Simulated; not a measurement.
# PBE0/def2-SVP run of C2H4AlCl (SMILES C=[CH][AlH][Cl])

What is the electronic atomisation energy of C2H4AlCl at PBE0/def2-SVP? 

The results are computed with an electronic-structure code.

55 further runs of the same task are left out: 55 set aside as unsound or not needed. Runs told in other sessions of the task aren't counted.

## 1. The system as given

C2H4AlCl has 8 atoms, charge 0, and is taken as a singlet. SMILES: `C=[CH][AlH][Cl]`. The shape is that of a PBE0-D4/def2-TZVP optimisation. This is one conformer, not always the lowest.

Bond lengths: C1–C2 1.335 Å, C2–Al3 1.929 Å, Al3–Cl4 2.104 Å, C1–H5 1.088 Å, C1–H6 1.088 Å, C2–H7 1.090 Å, Al3–H8 1.576 Å. Angles: C1–C2–Al3 121.5°, C2–Al3–Cl4 116.6°, C1–C2–H7 117.1°, Al3–C2–H7 121.4°, C2–C1–H5 121.8°, C2–C1–H6 122.6°, C2–Al3–H8 125.7°, Cl4–Al3–H8 117.6°, H5–C1–H6 115.6°.

## 2. The energy at PBE0/def2-SVP

File run.yaml:

```yaml
crystal:
  periodic: [false, false, false]
  atoms:
    - {symbol: C, position_ang: [-0.360500, 1.303800, -0.310600]}
    - {symbol: C, position_ang: [0.455600, 0.478900, 0.350300]}
    - {symbol: Al, position_ang: [0.279600, -1.437300, 0.212700]}
    - {symbol: Cl, position_ang: [-1.264200, -2.156100, -1.022900]}
    - {symbol: H, position_ang: [-1.156200, 0.930300, -0.951000]}
    - {symbol: H, position_ang: [-0.276800, 2.387000, -0.246600]}
    - {symbol: H, position_ang: [1.226800, 0.936000, 0.970800]}
    - {symbol: H, position_ang: [1.187800, -2.499800, 0.941600]}
basis:
  gaussian:
    orbitals: def2-SVP
hamiltonian:
  xc: pbe0
accuracy: high
output:
  orbitals: {seedname: orbitals}
```

Launch:

```sh
$ dft run run.yaml --threads 1 --pin off --max-ram 3480MiB --events-out events.jsonl --progress --plain --runs-dir runs
```

The program printed:

```text
Warning: RAYON_NUM_THREADS=1 ignored (pool sized by the plan → 1); use --threads N
Functional definition: PBE0
  name "PBE0"
  parameter a = 0.25
  parameter kappa = 0.804
  parameter beta = 0.06672455060314922
  exchange = (1 - a)*pbe_x(kappa = kappa, mu = beta*pi^2/3) + a*exact_x
  correlation = pbe_c(beta = beta)
1846 factors; integrals over basis functions are off by at most 6.7e-9 eV
mean field evaluation 1: about -21237.7312 eV, gradient 4.1e1 eV
mean field evaluation 2: about -21235.4072 eV, gradient 4.9e1 eV
mean field evaluation 4: about -21242.2385 eV, gradient 1.8e0 eV
mean field evaluation 8: about -21242.3908 eV, gradient 3.7e-1 eV
mean field evaluation 16: about -21242.3912 eV, gradient 1.7e-5 eV
mean field -21242.39117793 eV, -780.6434771791 hartree, gradient 3.4e-8 eV, S^2 0.000000; 0 other end points of the search recorded, 0 dependent functions left out
reference -21242.39118054 eV, -780.6434772749 hartree; 23, 23 occupied and 61, 61 virtual orbitals, 1846 factors
Total energy: -21242.39118054 eV, -780.6434772749 hartree
```

Run time: 11 s. Hardware: 1 thread of Arm Neoverse N1, shared host; peak memory 0.27 GiB.

## 3. The Al atom, same level

File job.yaml:

```yaml
crystal:
  periodic: [false, false, false]
  atoms:
    - symbol: Al
      position_ang: [0.000000, 0.000000, 0.000000]
basis:
  gaussian:
    orbitals: def2-SVP
magnetization:
  spin_polarized: true
  initial_magnetization: 1
hamiltonian:
  xc: {name: PBE0}
accuracy: high
```

Run the same way, it converges to -242.16443 Eh (log not shown).

## 4. The C atom

File run.yaml:

```yaml
crystal:
  periodic: [false, false, false]
  atoms:
    - {symbol: C, position_ang: [0.000000, 0.000000, 0.000000]}
basis:
  gaussian:
    orbitals: def2-SVP
magnetization:
  spin_polarized: true
  initial_magnetization: 2
hamiltonian:
  xc: pbe0
accuracy: high
```

Launch:

```sh
$ dft run run.yaml --threads 1 --pin off --max-ram 3480MiB --events-out events.jsonl --progress --plain --runs-dir runs
```

The program printed, cut to the lines that bear on the results:

```text
Warning: RAYON_NUM_THREADS=1 ignored (pool sized by the plan → 1); use --threads N
[... 7 set-up lines as earlier in the session ...]
95 factors; integrals over basis functions are off by at most 1.9e-9 eV
mean field evaluation 1: about -1027.4469 eV, gradient 3.5e0 eV
mean field evaluation 2: about -1027.5152 eV, gradient 8.1e-1 eV
mean field evaluation 4: about -1027.5196 eV, gradient 2.5e-1 eV
mean field evaluation 8: about -1027.5200 eV, gradient 2.8e-5 eV
mean field -1027.52000482 eV, -37.7606636989 hartree, gradient 3.8e-8 eV, S^2 2.002432; 0 other end points of the search recorded, 0 dependent functions left out
reference -1027.52000597 eV, -37.7606637411 hartree; 4, 2 occupied and 10, 12 virtual orbitals, 95 factors
Total energy: -1027.52000597 eV, -37.7606637411 hartree
```

Wall time 0.44 s (1 thread of Arm Neoverse N1, shared host).

## 5. The Cl atom

File run.yaml:

```yaml
crystal:
  periodic: [false, false, false]
  atoms:
    - {symbol: Cl, position_ang: [0.000000, 0.000000, 0.000000]}
basis:
  gaussian:
    orbitals: def2-SVP
magnetization:
  spin_polarized: true
  initial_magnetization: 1
total_charge: 0
accuracy: high
hamiltonian:
  xc: pbe0
```

Run the same way, it converges to -459.83853 Eh (log not shown).

## 6. The H atom at the same level

File run.yaml:

```yaml
basis:
  gaussian:
    orbitals: def2-SVP
crystal:
  periodic: [false, false, false]
  atoms:
    - {symbol: H, position_ang: [0.000000, 0.000000, 0.000000]}
hamiltonian:
  xc: pbe0
magnetization:
  spin_polarized: true
  initial_magnetization: 1
accuracy: high
```

Launch:

```sh
$ dft run run.yaml --threads 1 --pin off --max-ram 3480MiB --events-out events.jsonl --progress --plain --runs-dir runs
```

The program printed, cut to the lines that bear on the results:

```text
Warning: RAYON_NUM_THREADS=1 ignored (pool sized by the plan → 1); use --threads N
[... 7 set-up lines as earlier in the session ...]
15 factors; integrals over basis functions are off by at most 8.9e-10 eV
mean field evaluation 1: about -13.6123 eV, gradient 3.3e-1 eV
mean field evaluation 2: about -13.6122 eV, gradient 3.3e-1 eV
mean field evaluation 4: about -13.6136 eV, gradient 4.5e-6 eV
mean field evaluation 8: about -13.6136 eV, gradient 1.3e-10 eV
mean field -13.61360498 eV, -0.5002907553 hartree, gradient 2.2e-10 eV, S^2 0.750000; 0 other end points of the search recorded, 0 dependent functions left out
reference -13.61360633 eV, -0.5002908051 hartree; 1, 0 occupied and 4, 5 virtual orbitals, 15 factors
Total energy: -13.61360633 eV, -0.5002908051 hartree
```

Wall time 0.18 s (1 thread of Arm Neoverse N1, shared host).

## 7. Outcome

Level: PBE0/def2-SVP.

| quantity | value |
| --- | --- |
| molecule: total energy | -780.64348 Eh |
| molecule: HOMO energy | -8.22 eV |
| molecule: LUMO energy | -1.58 eV |
| molecule: HOMO–LUMO gap | 6.64 eV |
| Al atom: total energy | -242.16443 Eh |
| Al atom: ⟨S²⟩ | 0.753 |
| C atom: total energy | -37.76066 Eh |
| C atom: ⟨S²⟩ | 2.002 |
| Cl atom: total energy | -459.83853 Eh |
| Cl atom: ⟨S²⟩ | 0.752 |
| H atom: total energy | -0.50029 Eh |
| H atom: ⟨S²⟩ | 0.750 |
| electronic atomisation energy | 30.423 eV |

Taking the molecule apart into free atoms costs 30.42 eV (2935 kJ/mol), before zero-point energy and without spin-orbit coupling.
